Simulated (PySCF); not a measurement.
# B2F2H5PSi: geometry, spin-spin couplings

What spin-spin couplings should B2F2H5PSi (`BP[SiH2]B(F)F`) show?

Programs: PySCF 2.14.0, with density-fitted response routines of our own. Each step states its level of theory. These are calculated values for one molecule in the gas phase, unless marked as measured. Atoms are numbered from 0 throughout.

### 1 The starting structure

11 atoms, charge 0, multiplicity 1; geometry from: GFN2-xTB. The atoms were then displaced at random by about 0.01 Å, so the start is not that level's minimum.

Bonds of the start (Å): B0–P1 1.86, P1–Si2 2.27, Si2–B3 1.95, B3–F4 1.32, B3–F5 1.34, B0–H6 1.14, B0–H7 1.18, P1–H8 1.39, Si2–H9 1.46, Si2–H10 1.47.

### 2 Relaxing the molecule at PBE0-D3(BJ)/def2-SVP

What the job is given:

```
{"job": {"xc": "PBE0", "basis": "def2-SVP", "d3": "d3bj", "grid": 1, "shake": 0.01, "kind": "geom"}, "charge": 0, "multiplicity": 1}
B      1.774390    -0.832980    -0.384450
P      1.102080     0.555500     0.651640
Si    -0.817510     1.201840    -0.371780
B     -1.402250    -0.393820    -1.330150
F     -1.167800    -0.653930    -2.604490
F     -2.023590    -1.414930    -0.730770
H      2.071470    -1.832900     0.081280
H      1.984140    -0.578350    -1.522550
H      0.586990    -0.103930     1.766330
H     -0.419440     2.341830    -1.193640
H     -1.650370     1.685840     0.742670
```

Started as:

```sh
OMP_NUM_THREADS=1 python probes_run.py task.json out
```

This one command runs all jobs of the session in turn.

Output:

```text
step   0  E = -882.43136995  max force = 0.035730
step   1  E = -882.43890040  max force = 0.003086
step   2  E = -882.43925019  max force = 0.001549
step   3  E = -882.43948857  max force = 0.002511
step   4  E = -882.43956496  max force = 0.001330
step   5  E = -882.43973505  max force = 0.001554
step   6  E = -882.43988421  max force = 0.002930
step   7  E = -882.44008296  max force = 0.002940
step   8  E = -882.44024302  max force = 0.001963
step   9  E = -882.44052144  max force = 0.003170
step  10  E = -882.44051743  max force = 0.003735
step  11  E = -882.44057779  max force = 0.001331
step  12  E = -882.44058664  max force = 0.001212
step  13  E = -882.44060361  max force = 0.001021
step  14  E = -882.44064232  max force = 0.000508
step  15  E = -882.44066760  max force = 0.000538
step  16  E = -882.44068259  max force = 0.000958
step  17  E = -882.44069428  max force = 0.000409
step  18  E = -882.44070561  max force = 0.000445
step  19  E = -882.44075223  max force = 0.000875
step  20  E = -882.44078588  max force = 0.001158
step  21  E = -882.44086218  max force = 0.000879
step  22  E = -882.44090608  max force = 0.000312
step  23  E = -882.44091632  max force = 0.000817
step  24  E = -882.44074534  max force = 0.003473
step  25  E = -882.44089550  max force = 0.002332
step  26  E = -882.44096861  max force = 0.000935
step  27  E = -882.44096439  max force = 0.002315
step  28  E = -882.44094925  max force = 0.001797
step  29  E = -882.44096770  max force = 0.000576
step  30  E = -882.44097580  max force = 0.000520
step  31  E = -882.44097896  max force = 0.000446
optimisation converged
```

Wall time 2.9 min (1 thread of Arm Neoverse V1, shared host); peak memory 0.51 GiB.

The steps of the relaxation: (the energy doesn't fall at every step)

| step | energy from step 0 (eV) | largest force component (eV/Å) |
| --- | --- | --- |
| 0 | 0.0000 | 1.8373 |
| 1 | -0.2049 | 0.1587 |
| 2 | -0.2144 | 0.0797 |
| 3 | -0.2209 | 0.1291 |
| 4 | -0.2230 | 0.0684 |
| 5 | -0.2276 | 0.0799 |
| 6 | -0.2317 | 0.1507 |
| 7 | -0.2371 | 0.1512 |
| 8 | -0.2414 | 0.1009 |
| 9 | -0.2490 | 0.1630 |
| 10 | -0.2489 | 0.1921 |
| 11 | -0.2506 | 0.0684 |
| 12 | -0.2508 | 0.0623 |
| 13 | -0.2513 | 0.0525 |
| 14 | -0.2523 | 0.0261 |
| 15 | -0.2530 | 0.0277 |
| 16 | -0.2534 | 0.0493 |
| 17 | -0.2537 | 0.0210 |
| 18 | -0.2540 | 0.0229 |
| 19 | -0.2553 | 0.0450 |
| 20 | -0.2562 | 0.0595 |
| 21 | -0.2583 | 0.0452 |
| 22 | -0.2595 | 0.0160 |
| 23 | -0.2598 | 0.0420 |
| 24 | -0.2551 | 0.1786 |
| 25 | -0.2592 | 0.1199 |
| 26 | -0.2612 | 0.0481 |
| 27 | -0.2611 | 0.1190 |
| 28 | -0.2607 | 0.0924 |
| 29 | -0.2612 | 0.0296 |
| 30 | -0.2614 | 0.0267 |
| 31 | -0.2615 | 0.0229 |

Distances of close pairs at the start and the end, largest changes first:

| bond | before (Å) | after (Å) | change (Å) |
| --- | --- | --- | --- |
| Si2–B3 | 1.951 | 2.024 | +0.073 |
| B0–H6 | 1.142 | 1.205 | +0.063 |
| Si2–H9 | 1.461 | 1.493 | +0.032 |
| P1–H8 | 1.394 | 1.420 | +0.026 |
| B0–H7 | 1.185 | 1.207 | +0.022 |
| Si2–H10 | 1.473 | 1.492 | +0.019 |
| B3–F5 | 1.337 | 1.318 | -0.019 |
| P1–Si2 | 2.269 | 2.253 | -0.017 |

The final coordinates are the input of the step that follows.

| at the end point | value |
| --- | --- |
| point group (found at 0.08 Å tolerance) | C1 |
| rotational constants (GHz, main isotopes) | 3.282, 1.259, 1.089 |
| dipole moment (D) | 0.84 |

### 3 Spin-spin couplings: B3LYP/6-31G*

What the job is given:

```
{"job": {"kind": "j", "xc": "B3LYP", "basis": "6-31G*"}, "charge": 0, "multiplicity": 1}
B      2.023694    -0.557466    -0.726143
P      1.149037     0.233212     0.707966
Si    -0.751278     1.092149    -0.144161
B     -1.777133    -0.401503    -1.046694
F     -1.389403    -0.865009    -2.219743
F     -2.800816    -1.010581    -0.481479
H      2.614715    -1.596825    -0.576078
H      2.102505     0.060035    -1.760003
H      0.708010    -0.830724     1.538686
H     -0.310776     2.112069    -1.140821
H     -1.530017     1.738026     0.952703
```

Level: B3LYP/6-31G* indirect spin-spin coupling, non-relativistic, gas phase.

Output:

```text
coarse grid: 10696 points
cycle   1  E = -883.2908638081  dE =  3.315e-01  |g| = 6.926e-01  |ddm| = 3.011e+00
cycle   2  E = -883.1725831039  dE =  1.183e-01  |g| = 1.104e+00  |ddm| = 1.128e+00
cycle   3  E = -883.3762258511  dE = -2.036e-01  |g| = 3.355e-02  |ddm| = 6.871e-01
cycle   4  E = -883.3764390535  dE = -2.132e-04  |g| = 2.128e-02  |ddm| = 7.611e-02
cycle   5  E = -883.3765838904  dE = -1.448e-04  |g| = 5.056e-03  |ddm| = 3.181e-02
cycle   6  E = -883.3765901081  dE = -6.218e-06  |g| = 1.689e-03  |ddm| = 6.781e-03
final grid: 96336 points
cycle   7  E = -883.3338490179  dE = -2.115e-05  |g| = 2.640e-03  |ddm| = 1.580e-02
cycle   8  E = -883.3338474157  dE =  1.602e-06  |g| = 4.087e-03  |ddm| = 4.814e-03
cycle   9  E = -883.3338504670  dE = -3.051e-06  |g| = 2.575e-04  |ddm| = 2.743e-03
cycle  10  E = -883.3338504812  dE = -1.414e-08  |g| = 9.972e-05  |ddm| = 3.690e-04
cycle  11  E = -883.3338504839  dE = -2.734e-09  |g| = 4.221e-05  |ddm| = 1.732e-04
cycle  12  E = -883.3338504846  dE = -6.689e-10  |g| = 5.077e-06  |ddm| = 6.678e-05
converged SCF energy = -883.3338504846

Indirect spin-spin couplings (Hz)
  i      j    bonds     total        FC       PSO       DSO        SD
  0 B    1 P    1     62.321    78.276   -16.348     0.134     0.261
  0 B    2 Si   2     -2.199    -2.226    -0.105     0.010     0.121
  0 B    3 B    3      1.880     1.846    -0.006     0.058    -0.019
  0 B    4 F    4      0.540     0.567    -0.140     0.161    -0.048
  0 B    5 F    4      0.537     0.633     0.127    -0.133    -0.090
  0 B    6 H    1    160.466   160.918    -1.439     0.508     0.479
  0 B    7 H    1    159.507   159.924    -1.432     0.551     0.464
  0 B    8 H    2     -1.559    -0.656    -0.552    -0.332    -0.019
  0 B    9 H    3      0.018     0.173    -0.142     0.011    -0.024
  0 B   10 H    3      6.680     7.062     0.081    -0.476     0.013
  1 P    2 Si   1    -13.443   -10.970     4.645    -0.076    -7.042
  1 P    3 B    2     -4.791    -3.179    -0.814     0.060    -0.858
  1 P    4 F    3     -3.581    -0.978     0.051    -0.081    -2.572
  1 P    5 F    3     -6.510    -0.525    -2.034    -0.156    -3.795
  1 P    6 H    2     -4.340    -0.479    -3.279    -0.235    -0.347
  1 P    7 H    2     10.992    14.733    -3.187    -0.184    -0.370
  1 P    8 H    1    242.239   236.623     4.379     0.556     0.681
  1 P    9 H    2     24.158    23.984     0.316    -0.177     0.035
  1 P   10 H    2     29.093    28.881     0.354    -0.238     0.096
  2 Si   3 B    1   -125.768  -124.997     0.341    -0.184    -0.928
  2 Si   4 F    2    -68.578   -66.516     0.212     0.018    -2.291
  2 Si   5 F    2    -68.262   -64.859    -0.348     0.031    -3.086
  2 Si   6 H    3     -6.107    -6.132    -0.085     0.167    -0.057
  2 Si   7 H    3     -2.549    -2.553    -0.007    -0.042     0.053
  2 Si   8 H    2     -4.759    -4.886     0.054     0.092    -0.019
  2 Si   9 H    1   -188.176  -188.362     0.905    -0.287    -0.433
  2 Si  10 H    1   -187.264  -187.451     0.886    -0.275    -0.425
  3 B    4 F    1    -98.619   -50.691   -47.201     1.083    -1.810
  3 B    5 F    1    -97.692   -49.334   -47.596     1.065    -1.827
  3 B    6 H    4     -0.602    -0.595    -0.002    -0.008     0.002
  3 B    7 H    4     -0.308    -0.320    -0.075     0.103    -0.016
  3 B    8 H    3      0.436     0.360    -0.149     0.242    -0.017
  3 B    9 H    2      5.456     5.530    -0.143     0.035     0.034
  3 B   10 H    2     10.180    10.279    -0.128    -0.004     0.032
  4 F    5 F    2   -180.652    92.038  -274.107    -0.780     2.197
  4 F    6 H    5     -0.251    -0.302     0.052     0.004    -0.005
  4 F    7 H    5      0.906     0.783    -0.351     0.531    -0.057
  4 F    8 H    4     -0.283    -0.140     0.182    -0.254    -0.071
  4 F    9 H    3     -4.545    -4.132    -0.397    -0.022     0.006
  4 F   10 H    3     24.017    24.849     0.356    -1.382     0.195
  5 F    6 H    5     -0.364    -0.140     0.146    -0.401     0.031
  5 F    7 H    5     -0.554    -0.066     0.177    -0.596    -0.069
  5 F    8 H    4     -0.635    -0.729    -0.153     0.262    -0.015
  5 F    9 H    3     18.254    18.876     0.424    -1.239     0.194
  5 F   10 H    3     -5.775    -5.432    -0.355    -0.016     0.028
  6 H    7 H    2     -2.970    -1.982     0.711    -1.699         -
  6 H    8 H    3      6.087     6.225    -0.155     0.017         -
  6 H    9 H    4     -0.842    -0.330     0.284    -0.796         -
  6 H   10 H    4      2.381     3.206     0.346    -1.172         -
  7 H    8 H    3     11.891    13.340     0.458    -1.907         -
  7 H    9 H    4      0.714     0.191    -0.375     0.898         -
  7 H   10 H    4     -0.671     0.275     0.266    -1.211         -
  8 H    9 H    3     12.766    14.411     0.412    -2.057         -
  8 H   10 H    3     -1.245    -0.950    -0.010    -0.286         -
  9 H   10 H    2      1.440     3.018     0.174    -1.752         -
```

It took 20 s on 1 thread of Arm Neoverse V1, shared host; peak memory 0.64 GiB.

This basis has no tight s functions, so the Fermi-contact terms are rough.

A choice of the couplings up to four bonds, sorted by the number of bonds, with means over like pairs; isotopes 11B, 19F, 1H, 31P, 29Si:

| pair | bonds | J (Hz) | Fermi contact (Hz) | dihedral (°) |
| --- | --- | --- | --- | --- |
| P1–H8 | 1 | 242.2 | 236.6 | – |
| Si2–H9 | 1 | -187.7 | -187.9 | – |
| B0–H6 | 1 | 160.0 | 160.4 | – |
| Si2–B3 | 1 | -125.8 | -125.0 | – |
| B3–F4 | 1 | -98.2 | -50.0 | – |
| B0–P1 | 1 | 62.3 | 78.3 | – |
| P1–Si2 | 1 | -13.4 | -11.0 | – |
| F4–F5 | 2 | -180.7 | 92.0 | – |
| Si2–F4 | 2 | -68.4 | -65.7 | – |
| P1–H9 | 2 | 26.6 | 26.4 | – |
| B3–H9 | 2 | 7.8 | 7.9 | – |
| P1–B3 | 2 | -4.8 | -3.2 | – |
| Si2–H8 | 2 | -4.8 | -4.9 | – |
| P1–H6 | 2 | 3.3 | 7.1 | – |
| H6–H7 | 2 | -3.0 | -2.0 | – |
| B0–Si2 | 2 | -2.2 | -2.2 | – |
| H6–H8 | 3 | 9.0 | 9.8 | – |
| F4–H9 | 3 | 8.0 | 8.5 | – |
| H8–H9 | 3 | 5.8 | 6.7 | – |
| P1–F4 | 3 | -5.0 | -0.8 | – |
| Si2–H6 | 3 | -4.3 | -4.3 | – |
| B0–H9 | 3 | 3.3 | 3.6 | – |
| B0–B3 | 3 | 1.9 | 1.8 | 57 |

The spin-dipole term was solved for some atoms only; pairs without it lack that part.

Quadrupole couplings from the field gradients of the same density:

| atom | isotope | eQq/h (MHz) | η |
| --- | --- | --- | --- |
| B0 | 11B | 4.591 | 0.21 |
| B3 | 11B | 3.102 | 0.56 |

### 4 Results

| quantity | value |
| --- | --- |
| point group | C1 |
| rotational constants (main isotopes) | 3.28, 1.26, 1.09 GHz |
| largest coupling of the table (B3LYP/6-31G*) | 1J(P,H) P1–H8, 242.2 Hz |

What this shows: Over 31 steps the energy fell by 0.261 eV; of the close pairs, Si2–B3 changed most, 1.951 to 2.024 Å. In the run at B3LYP/6-31G*, the largest coupling of the table is P1–H8, 242.2 Hz, of which the Fermi-contact term gives 236.6 Hz. Couplings across rotatable bonds belong to this one conformer; where others are populated, the observed values are averages. Density functionals describe couplings to fluorine poorly, F–F couplings above all, so those rows are rough. Couplings from bases without tight functions are rough.
